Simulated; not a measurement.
# SrMnO3: the cost of one run

Method: DFT r²SCAN, scalar-relativistic, plane waves, PAW.

## (1) The structure to begin with

The structure is hexagonal, space group P6_3/mmc (No. 194). Conventional cell: a = 5.449 Å, b = 5.449 Å, c = 9.085 Å, α = 90.00°, β = 90.00°, γ = 120.00°. Sr (site symmetry -3m) is surrounded by 12 O at 2.72 to 2.84 Å. Sr (site symmetry -6m2) has 12 O at 2.73 to 2.76 Å as nearest neighbours. Around Mn (site symmetry 3m) lie 6 O at 1.88 to 1.90 Å. O (site symmetry mm2) is surrounded by 2 Mn at 1.90 Å and 4 Sr at 2.73 to 2.84 Å. O (site symmetry 2/m) has 2 Mn at 1.88 Å and 4 Sr at 2.72 to 2.76 Å as nearest neighbours.

Structure file:

```cif
data_structure
_symmetry_space_group_name_H-M 'P6_3/mmc'
_symmetry_Int_Tables_number 194
_cell_length_a 5.4490
_cell_length_b 5.4490
_cell_length_c 9.0852
_cell_angle_alpha 90.000
_cell_angle_beta 90.000
_cell_angle_gamma 120.000
_cell_volume 233.61
loop_
_atom_site_label
_atom_site_type_symbol
_atom_site_symmetry_multiplicity
_atom_site_Wyckoff_symbol
_atom_site_fract_x
_atom_site_fract_y
_atom_site_fract_z
_atom_site_occupancy
Sr1 Sr 2 a 0.00000 0.00000 0.00000 1
Sr2 Sr 2 c 0.33333 0.66667 0.25000 1
Mn1 Mn 4 f 0.33333 0.66667 0.61334 1
O1 O 6 h 0.81862 0.63723 0.25000 1
O2 O 6 g 0.50000 0.00000 0.00000 1
```

An earlier run at r²SCAN left this cell at 11.681 Å³/atom and 0.01 GPa (6×6×4 mesh).

## (2) Antiferromagnetic, in the cell as typed

input.yaml

```yaml
crystal:
  lattice:
    - [5.4489697728, 0.0, 0.0]
    - [-2.7244848864, 4.7189462477, 0.0]
    - [0.0, 0.0, 9.0851993628]
  atoms:
    - { symbol: Sr, position: [0.0, 0.0, 0.0] }
    - { symbol: Sr, position: [0.0, 0.0, 0.5] }
    - { symbol: Sr, position: [0.3333333333, 0.6666666667, 0.25] }
    - { symbol: Sr, position: [0.6666666667, 0.3333333333, 0.75] }
    - { symbol: Mn, position: [0.3333333333, 0.6666666667, 0.6133386905], spin: 3.0 }
    - { symbol: Mn, position: [0.6666666667, 0.3333333333, 0.1133386905], spin: 3.0 }
    - { symbol: Mn, position: [0.3333333333, 0.6666666667, 0.8866613095], spin: -3.0 }
    - { symbol: Mn, position: [0.6666666667, 0.3333333333, 0.3866613095], spin: -3.0 }
    - { symbol: O, position: [0.8186168954, 0.6372337909, 0.25] }
    - { symbol: O, position: [0.1813831046, 0.8186168954, 0.75] }
    - { symbol: O, position: [0.3627662091, 0.1813831046, 0.25] }
    - { symbol: O, position: [0.1813831046, 0.3627662091, 0.75] }
    - { symbol: O, position: [0.8186168954, 0.1813831046, 0.25] }
    - { symbol: O, position: [0.6372337909, 0.8186168954, 0.75] }
    - { symbol: O, position: [0.5, 0.0, 0.0] }
    - { symbol: O, position: [0.5, 0.5, 0.5] }
    - { symbol: O, position: [0.0, 0.5, 0.0] }
    - { symbol: O, position: [0.5, 0.0, 0.5] }
    - { symbol: O, position: [0.5, 0.5, 0.0] }
    - { symbol: O, position: [0.0, 0.5, 0.5] }
basis:
  ecutwfc: 500
  ecutrho_ratio: 4
kpoints:
  mp_grid: { grid: [6, 6, 4] }
hamiltonian:
  xc: r2scan
scf:
  occupations: { method: gaussian, width: 0.05 }
  lower_state_search: "off"
output:
  forces: true
  stress: true
  eigenvalues: true
  populations: true
magnetization:
  spin_polarized: true
```

The run is started by

```sh
> dft run input.yaml --threads 8 --pin off --max-ram 22528MiB --backend cpu --events-out ev --progress --plain --runs-dir out
```

Q: Estimate wall time and peak memory on 8 threads of Intel Xeon Platinum 8259CL at 2.50GHz (Skylake/Cascade Lake), shared host.

About 44 s, with a peak of 2.5 GiB.
